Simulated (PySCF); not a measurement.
# OsCl₄+: ligand-field states, part 2 of 3

PySCF 2.14.0. Atoms count from 0. Earlier steps stand in the parts before.

## 5. Ligand-field states: state-averaged CASSCF (angle to the S4 axis at 60°)

The job: settings as JSON, then the geometry in Å.

```
{"job": {"kind": "lf", "basis": {"metal": "x2c-TZVPall", "ligand": "x2c-SVPall"}, "nevpt": true, "reuse": true}, "charge": 1, "metal": "Os", "open_shell": "d3"}
Os     0.000000     0.000000     0.000000
Cl     1.325786     1.325786     1.082500
Cl    -1.325786    -1.325786     1.082500
Cl    -1.325786     1.325786    -1.082500
Cl     1.325786    -1.325786    -1.082500
```

Level: state-averaged CASSCF of the metal d shell, SC-NEVPT2 on the averaged canonical orbitals, state-interaction spin-orbit coupling.

Log:

```text
basis functions 153, electrons 143, active (3e, 5o)
start from the orbitals of the previous structure
stage 1: DIIS on the effective Fock matrix, level shift 0.30
cycle   1  E = -19091.4294912789  dE = -1.909e+04  max|g| = 6.884e+01
cycle   2  E = -19094.7173888720  dE = -3.288e+00  max|g| = 6.551e-01
cycle   3  E = -19094.9899050406  dE = -2.725e-01  max|g| = 1.946e-01
cycle   4  E = -19095.0277618621  dE = -3.786e-02  max|g| = 8.736e-02
cycle   5  E = -19095.0420230190  dE = -1.426e-02  max|g| = 4.149e-02
cycle   6  E = -19095.0448172797  dE = -2.794e-03  max|g| = 2.655e-02
cycle   7  E = -19095.0457045887  dE = -8.873e-04  max|g| = 1.286e-02
cycle   8  E = -19095.0459657840  dE = -2.612e-04  max|g| = 6.470e-03
cycle   9  E = -19095.0460703202  dE = -1.045e-04  max|g| = 3.549e-03
cycle  10  E = -19095.0460976880  dE = -2.737e-05  max|g| = 2.304e-03
cycle  11  E = -19095.0461074556  dE = -9.768e-06  max|g| = 1.512e-03
cycle  12  E = -19095.0461105413  dE = -3.086e-06  max|g| = 1.110e-03
cycle  13  E = -19095.0461119928  dE = -1.451e-06  max|g| = 7.974e-04
cycle  14  E = -19095.0461126303  dE = -6.375e-07  max|g| = 6.043e-04
cycle  15  E = -19095.0461129957  dE = -3.654e-07  max|g| = 4.421e-04
cycle  16  E = -19095.0461131569  dE = -1.612e-07  max|g| = 3.460e-04
cycle  17  E = -19095.0461132522  dE = -9.532e-08  max|g| = 2.705e-04
cycle  18  E = -19095.0461133073  dE = -5.515e-08  max|g| = 2.189e-04
cycle  19  E = -19095.0461133394  dE = -3.209e-08  max|g| = 1.822e-04
cycle  20  E = -19095.0461133612  dE = -2.179e-08  max|g| = 1.464e-04
cycle  21  E = -19095.0461133744  dE = -1.321e-08  max|g| = 1.213e-04
cycle  22  E = -19095.0461133834  dE = -8.949e-09  max|g| = 1.022e-04
cycle  23  E = -19095.0461133897  dE = -6.290e-09  max|g| = 8.479e-05
cycle  24  E = -19095.0461133939  dE = -4.216e-09  max|g| = 7.071e-05
cycle  25  E = -19095.0461133968  dE = -2.896e-09  max|g| = 5.744e-05
cycle  26  E = -19095.0461133988  dE = -2.066e-09  max|g| = 4.743e-05
cycle  27  E = -19095.0461134002  dE = -1.313e-09  max|g| = 3.938e-05
cycle  28  E = -19095.0461134011  dE = -9.240e-10  max|g| = 3.259e-05
cycle  29  E = -19095.0461134017  dE = -6.366e-10  max|g| = 2.680e-05
cycle  30  E = -19095.0461134022  dE = -4.584e-10  max|g| = 2.129e-05
cycle  31  E = -19095.0461134025  dE = -3.129e-10  max|g| = 1.701e-05
cycle  32  E = -19095.0461134027  dE = -1.928e-10  max|g| = 1.349e-05
cycle  33  E = -19095.0461134028  dE = -1.455e-10  max|g| = 1.074e-05
cycle  34  E = -19095.0461134029  dE = -6.185e-11  max|g| = 8.534e-06
converged average energy = -19095.0461134029

 mult deg   label        CASSCF/cm-1   NEVPT2/cm-1
   2   1   2B1                 0.0           0.0
   2   1   2A1              1286.2        1559.4
   4   2   4E               2580.9        3946.4
   2   2   2E              10278.8       10227.7
   4   1   4A2              9540.7       10854.4
   2   2   2E              11728.7       11375.8
   2   2   2E              14930.9       12896.2
   4   1   4B2             14677.7       15632.0
   4   1   4A2             18532.6       16830.9
   2   1   2A2             17439.8       17100.7
   2   1   2B2             17784.6       17192.4
   2   2   2E              19740.4       17607.8
   2   1   2A2             19992.5       18577.2
   2   1   2A1             21310.6       20504.0
   2   1   2B1             22442.9       20637.4
   4   2   4E              20758.9       21156.7
   2   1   2A2             23566.0       21712.9
   2   1   2B2             23227.5       21947.8
   2   1   2B2             27556.7       23779.6
   2   1   2A2             28845.3       24515.5
   4   2   4E              27764.1       25401.8
   2   1   2A1             29622.2       26071.4
   2   1   2B1             30293.9       26233.0
   2   1   2B2             31051.5       26756.6
   2   2   2E              30534.4       28131.2
   2   2   2E              31652.1       28428.2
   2   2   2E              35090.1       30749.2
   2   2   2E              34062.0       30816.8
   4   1   4B1             34171.9       32824.7
   2   2   2E              41034.5       34413.5
   2   1   2A1             38856.0       35240.5
   2   1   2A2             42825.0       37727.9
   2   1   2B1             42315.2       38297.8
   2   1   2A1             48197.5       40113.5
   2   1   2B1             51944.6       42282.8
   2   1   2B2             52943.2       43052.3
   2   2   2E              56220.7       46927.2

spin-orbit levels / cm-1
      0.00  x2  2B1 0.64 4E 0.28
   1920.01  x2  2A1 0.68 4E 0.16 4A2 0.07
   6191.80  x2  4E 0.96
   6910.12  x2  4E 0.93
   7280.64  x2  4E 0.63 2B1 0.27 4B2 0.04
   7889.29  x2  4E 0.77 2A1 0.15
  11873.46  x2  2E 0.50 4A2 0.23 2E 0.12
  12085.90  x2  2E 0.81 4A2 0.06 4B2 0.03
  13174.85  x2  2E 0.63 4B2 0.16 2E 0.06
  13342.73  x2  2E 0.67 2E 0.12 4A2 0.07
  13727.50  x2  4A2 0.42 2E 0.23 2E 0.22
  13765.11  x2  4A2 0.64 2E 0.09 2E 0.06
  14533.17  x2  2E 0.44 4A2 0.21 4A2 0.14
  14628.42  x2  2E 0.60 4A2 0.10 4A2 0.08
  18390.15  x2  2B2 0.65 4E 0.25
  18804.91  x2  2A2 0.57 2E 0.25 4E 0.05
  19671.14  x2  2E 0.29 2A2 0.23 2A2 0.15
  19793.62  x2  4B2 0.75 2E 0.09 4E 0.05
  20171.73  x2  2E 0.52 4A2 0.23 4B2 0.08
  20360.50  x2  4B2 0.31 2A2 0.27 4A2 0.19
  20636.36  x2  4B2 0.38 4A2 0.20 2A2 0.16
  21042.03  x2  2E 0.33 4A2 0.32 2A2 0.16
  21671.29  x2  4A2 0.49 2E 0.24 2E 0.08
  23993.51  x2  2A1 0.75 4E 0.08 4E 0.04
  24102.51  x2  2B1 0.61 4E 0.18 2E 0.07
  24966.25  x2  4E 0.70 2B1 0.14 2B2 0.07
  25054.49  x2  2A2 0.60 4E 0.29
  25221.18  x2  2B2 0.57 4E 0.15 4B1 0.05
  25276.23  x2  4E 0.85 2A2 0.06
  25416.46  x2  4E 0.48 2A2 0.20 2A1 0.11
```

Wall time 21 s (1 thread of Intel Xeon 6975P-C, shared host); peak memory 0.43 GiB.

Warnings kept with the result: an active orbital is not mainly the metal shell.

An active orbital is only 53 % metal, under the run's own bar for a metal shell, so levels, ζ, ground spin and magnetism of this run may not be those of the metal's shell and are not read here.

## 6. Ligand-field states: state-averaged CASSCF (angle to the S4 axis at 65°)

The job: settings as JSON, then the geometry in Å.

```
{"job": {"kind": "lf", "basis": {"metal": "x2c-TZVPall", "ligand": "x2c-SVPall"}, "nevpt": true, "reuse": true}, "charge": 1, "metal": "Os", "open_shell": "d3"}
Os     0.000000     0.000000     0.000000
Cl     1.387454     1.387454     0.914969
Cl    -1.387454    -1.387454     0.914969
Cl    -1.387454     1.387454    -0.914969
Cl     1.387454    -1.387454    -0.914969
```

With the program's defaults for keys left out, this is: state-averaged CASSCF of the metal d shell, SC-NEVPT2 on the averaged canonical orbitals, state-interaction spin-orbit coupling.

Log:

```text
basis functions 153, electrons 143, active (3e, 5o)
start from the orbitals of the previous structure
stage 1: DIIS on the effective Fock matrix, level shift 0.30
cycle   1  E = -19093.8545194047  dE = -1.909e+04  max|g| = 4.629e+01
cycle   2  E = -19094.9286689776  dE = -1.074e+00  max|g| = 4.062e-01
cycle   3  E = -19095.0140295189  dE = -8.536e-02  max|g| = 1.178e-01
cycle   4  E = -19095.0243641590  dE = -1.033e-02  max|g| = 5.195e-02
cycle   5  E = -19095.0287750645  dE = -4.411e-03  max|g| = 1.579e-02
cycle   6  E = -19095.0295369429  dE = -7.619e-04  max|g| = 1.265e-02
cycle   7  E = -19095.0297888193  dE = -2.519e-04  max|g| = 7.181e-03
cycle   8  E = -19095.0298638463  dE = -7.503e-05  max|g| = 3.376e-03
cycle   9  E = -19095.0298879446  dE = -2.410e-05  max|g| = 1.834e-03
cycle  10  E = -19095.0298957403  dE = -7.796e-06  max|g| = 1.279e-03
...
cycle  28  E = -19095.0299009599  dE = -1.437e-09  max|g| = 4.301e-05
cycle  29  E = -19095.0299009609  dE = -1.048e-09  max|g| = 3.713e-05
cycle  30  E = -19095.0299009618  dE = -8.367e-10  max|g| = 3.167e-05
cycle  31  E = -19095.0299009624  dE = -6.439e-10  max|g| = 2.597e-05
cycle  32  E = -19095.0299009628  dE = -4.184e-10  max|g| = 2.172e-05
cycle  33  E = -19095.0299009631  dE = -2.692e-10  max|g| = 1.838e-05
cycle  34  E = -19095.0299009633  dE = -2.183e-10  max|g| = 1.582e-05
cycle  35  E = -19095.0299009635  dE = -1.310e-10  max|g| = 1.366e-05
cycle  36  E = -19095.0299009636  dE = -1.019e-10  max|g| = 1.176e-05
cycle  37  E = -19095.0299009636  dE = -5.821e-11  max|g| = 1.021e-05
cycle  38  E = -19095.0299009637  dE = -6.185e-11  max|g| = 8.868e-06
converged average energy = -19095.0299009637

 mult deg   label        CASSCF/cm-1   NEVPT2/cm-1
   2   1   2B1                 0.0           0.0
   4   2   4E               1281.1        3453.3
   2   1   2A1              2785.9        3729.3
   2   2   2E               8777.5        9434.1
   2   2   2E              10334.1       10782.5
   2   2   2E              13851.3       12094.0
   4   1   4A2             10820.4       12417.4
   4   1   4B2             12316.3       14895.0
   2   1   2B1             18246.3       17718.4
   2   2   2E              19018.6       18448.5
   4   1   4A2             18566.5       18513.9
   2   1   2A2             18943.4       18710.4
   2   1   2A1             18864.2       19585.9
   2   1   2B2             19501.2       19700.9
   2   1   2A2             22544.3       22139.9
   2   1   2B2             24487.1       22207.8
   2   1   2B2             23514.6       22443.5
   2   1   2A2             24083.1       23907.9
   2   1   2A1             27801.7       24186.7
   4   2   4E              24129.9       25174.5
   2   1   2B1             28821.4       26057.0
   2   1   2A2             29636.1       26398.1
   2   2   2E              31193.2       29665.8
   4   2   4E              33034.1       31601.2
   2   2   2E              33962.2       32135.2
   2   2   2E              35634.7       32576.2
   2   1   2B2             38053.9       34843.7
   4   1   4B1             36331.1       36351.3
   2   2   2E              39848.8       36653.0
   2   2   2E              43898.3       38448.9
   2   1   2A2             45051.5       41311.0
   2   1   2B1             46041.6       42848.9
   2   1   2A1             46145.9       43272.5
   2   1   2A1             51803.6       45552.6
   2   1   2B2             55761.1       46943.8
   2   1   2B1             62141.5       53449.0
   2   2   2E              64940.1       56844.7

spin-orbit levels / cm-1
      0.00  x2  2B1 0.61 4E 0.31
   3593.17  x2  2A1 0.51 4E 0.36 4A2 0.03
   5856.42  x2  4E 0.96
   6636.17  x2  4E 0.93
   7035.84  x2  4E 0.60 2B1 0.30 4B2 0.04
   8224.18  x2  4E 0.58 2A1 0.32
  11116.71  x2  2E 0.55 4A2 0.21 2E 0.10
  11397.77  x2  2E 0.80 4A2 0.06 2E 0.03
  12968.36  x2  2E 0.59 4B2 0.16 2E 0.10
  13087.80  x2  2E 0.59 2E 0.22 2E 0.06
  13299.67  x2  2E 0.52 4A2 0.16 2E 0.15
  13547.38  x2  2E 0.50 2E 0.18 4A2 0.17
  16875.26  x2  4A2 0.69 2E 0.15 2E 0.04
  17542.22  x2  4A2 0.55 2E 0.19 2E 0.08
  19231.59  x2  4B2 0.82 4E 0.06
  19557.82  x2  4B2 0.55 2E 0.16 2E 0.09
  21170.13  x2  2E 0.56 2B1 0.18 2E 0.06
  21174.64  x2  2E 0.63 4B2 0.16 2A1 0.06
  21286.80  x2  4A2 0.80 4E 0.05 2E 0.03
  21381.93  x2  4A2 0.58 2B1 0.33
  22091.60  x2  2E 0.30 2B1 0.21 2B2 0.13
  22482.31  x2  2A2 0.90 2E 0.03
  22569.44  x2  2B2 0.39 4E 0.14 4A2 0.09
  23433.41  x2  2A1 0.76 2E 0.05 2E 0.04
  24705.23  x2  2B2 0.42 2B2 0.32 4E 0.09
  24707.96  x2  2A2 0.75 4E 0.06 2E 0.04
  25714.86  x2  2B2 0.79 2B2 0.05
  25922.70  x2  2A2 0.65 4E 0.09 4E 0.09
  27972.43  x2  2A1 0.68 2A2 0.09 4E 0.09
  28762.16  x2  2A2 0.52 4E 0.21 2A2 0.05
```

It took 19 s on 1 thread of Intel Xeon 6975P-C, shared host; peak memory 0.42 GiB.

Warnings kept with the result: an active orbital is not mainly the metal shell.

An active orbital is only 52 % metal, under the run's own bar for a metal shell, so levels, ζ, ground spin and magnetism of this run may not be those of the metal's shell and are not read here.

## 7. Ligand-field states: state-averaged CASSCF (angle to the S4 axis at 72°)

The job: settings as JSON, then the geometry in Å.

```
{"job": {"kind": "lf", "basis": {"metal": "x2c-TZVPall", "ligand": "x2c-SVPall"}, "nevpt": true, "reuse": true}, "charge": 1, "metal": "Os", "open_shell": "d3"}
Os     0.000000     0.000000     0.000000
Cl     1.455959     1.455959     0.669022
Cl    -1.455959    -1.455959     0.669022
Cl    -1.455959     1.455959    -0.669022
Cl     1.455959    -1.455959    -0.669022
```

Method: state-averaged CASSCF of the metal d shell, SC-NEVPT2 on the averaged canonical orbitals, state-interaction spin-orbit coupling.

Log:

```text
basis functions 153, electrons 143, active (3e, 5o)
start from the orbitals of the previous structure
stage 1: DIIS on the effective Fock matrix, level shift 0.30
cycle   1  E = -19092.6820458815  dE = -1.909e+04  max|g| = 7.605e+01
cycle   2  E = -19094.1935044134  dE = -1.511e+00  max|g| = 5.791e-01
cycle   3  E = -19094.8240649501  dE = -6.306e-01  max|g| = 4.321e-01
cycle   4  E = -19094.3531863924  dE =  4.709e-01  max|g| = 2.082e-01
cycle   5  E = -19094.4147764802  dE = -6.159e-02  max|g| = 2.722e-01
cycle   6  E = -19094.4083557286  dE =  6.421e-03  max|g| = 2.197e-01
cycle   7  E = -19094.5236505183  dE = -1.153e-01  max|g| = 3.659e-01
cycle   8  E = -19094.8808910272  dE = -3.572e-01  max|g| = 3.631e-01
cycle   9  E = -19094.9556958978  dE = -7.480e-02  max|g| = 2.080e-01
cycle  10  E = -19094.9717833094  dE = -1.609e-02  max|g| = 1.433e-01
cycle  11  E = -19094.9799911824  dE = -8.208e-03  max|g| = 1.048e-01
cycle  12  E = -19094.9861910611  dE = -6.200e-03  max|g| = 7.304e-02
cycle  13  E = -19094.9902271199  dE = -4.036e-03  max|g| = 4.543e-02
cycle  14  E = -19094.9923819297  dE = -2.155e-03  max|g| = 2.593e-02
cycle  15  E = -19094.9931550887  dE = -7.732e-04  max|g| = 1.670e-02
stage 2: quasi-Newton rotations from the point of smallest gradient
cycle  18  E = -19094.9934612494  dE = -3.062e-04  max|g| = 1.351e-02
cycle  19  E = -19094.9936464915  dE = -1.852e-04  max|g| = 2.062e-03
cycle  20  E = -19094.9936645914  dE = -1.810e-05  max|g| = 8.924e-04
cycle  21  E = -19094.9936681362  dE = -3.545e-06  max|g| = 8.096e-04
cycle  22  E = -19094.9936691136  dE = -9.774e-07  max|g| = 2.637e-04
cycle  23  E = -19094.9936692131  dE = -9.955e-08  max|g| = 6.992e-05
cycle  24  E = -19094.9936692236  dE = -1.043e-08  max|g| = 2.427e-05
cycle  25  E = -19094.9936692259  dE = -2.288e-09  max|g| = 1.490e-05
cycle  26  E = -19094.9936692261  dE = -2.256e-10  max|g| = 1.965e-06
converged average energy = -19094.9936692261

 mult deg   label        CASSCF/cm-1   NEVPT2/cm-1
   2   1   2B1                 0.0           0.0
   4   2   4E               -300.5        3846.7
   2   1   2A1              4807.4        7364.5
   2   2   2E               6673.5        8435.6
   4   1   4A2              5307.7        9345.6
   2   2   2E               8410.3       10995.9
   2   2   2E              11757.3       11322.3
   2   1   2B1             12678.5       14993.4
   4   1   4B2              9738.1       16151.9
   2   1   2A2             14148.7       16166.6
   2   1   2B2             15525.7       17873.5
   2   1   2A1             15932.6       20058.8
   2   2   2E              18912.1       22482.7
   2   1   2B2             20971.4       22657.0
   2   1   2A1             24240.5       22795.3
   2   1   2A2             22023.8       24385.1
   2   1   2B1             27435.8       27836.1
   2   2   2E              27236.5       28455.0
   4   1   4A2             26749.2       28801.2
   2   1   2B2             29924.4       29150.1
   4   2   4E              29380.3       32283.3
   2   1   2A2             32487.8       34128.6
   2   1   2A2             36388.8       35920.4
   2   2   2E              38967.4       38963.9
   2   2   2E              40405.2       39388.7
   4   2   4E              41517.5       42901.0
   4   1   4B1             40565.7       44064.8
   2   2   2E              47954.9       47829.8
   2   1   2B2             49227.8       48671.7
   2   1   2A2             49337.8       48944.4
   2   2   2E              51316.1       49393.7
   2   1   2B1             50083.9       50234.2
   2   1   2A1             52814.4       51278.8
   2   1   2B2             61704.2       55741.6
   2   1   2A1             64676.9       61894.9
   2   1   2B1             80422.8       73945.2
   2   2   2E              79589.1       74070.7

spin-orbit levels / cm-1
      0.00  x2  2B1 0.62 4E 0.28
   5213.57  x2  4E 0.65 2A1 0.20 4A2 0.07
   6022.38  x2  4E 0.93 4A2 0.03
   7038.09  x2  4E 0.93
   7122.47  x2  4E 0.63 2B1 0.26 4B2 0.04
   9319.49  x2  4A2 0.41 2E 0.41 2B1 0.07
   9563.23  x2  2E 0.57 4E 0.16 2A1 0.12
  10681.58  x2  2A1 0.46 4A2 0.17 2E 0.10
  12476.72  x2  2E 0.48 2E 0.22 4A2 0.17
  12520.80  x2  2E 0.29 4A2 0.24 2E 0.16
  13099.48  x2  2E 0.79 2E 0.08 2B2 0.05
  13196.47  x2  2E 0.55 2E 0.13 4B2 0.10
  14865.14  x2  4A2 0.39 2E 0.33 2E 0.15
  15993.44  x2  4A2 0.34 2E 0.30 2E 0.14
  18624.95  x2  2B1 0.70 2E 0.12 2E 0.04
  20020.11  x2  2A2 0.90 2E 0.04 2E 0.03
  20270.16  x2  4B2 0.85 2E 0.04 4E 0.04
  20338.88  x2  4B2 0.74 2E 0.07 2E 0.04
  21524.08  x2  2B2 0.86 2E 0.05
  23488.52  x2  2A1 0.80 2E 0.07 4E 0.03
  25293.75  x2  2E 0.49 2B2 0.30 2B1 0.07
  25441.24  x2  2E 0.69 2A1 0.17 2A1 0.03
  26583.40  x2  2B2 0.55 2E 0.31 2E 0.05
  26923.15  x2  2A1 0.56 2A2 0.15 2E 0.11
  27642.86  x2  2A2 0.69 2A1 0.13 2E 0.09
  30146.71  x2  2B2 0.59 4E 0.31 4A2 0.04
  30928.57  x2  4A2 0.76 4E 0.14 2A1 0.03
  31187.16  x2  4A2 0.82 4E 0.07 2B2 0.05
  32034.70  x2  2B1 0.76 2E 0.09 2E 0.09
  33362.89  x2  2E 0.76 2B1 0.10 2B2 0.06
```

It took 15 s on 1 thread of Intel Xeon 6975P-C, shared host; peak memory 0.42 GiB.

Warnings kept with the result: an active orbital is not mainly the metal shell.

An active orbital is only 51 % metal, under the run's own bar for a metal shell, so levels, ζ, ground spin and magnetism of this run may not be those of the metal's shell and are not read here.

(Continued in part 3 of 3.)
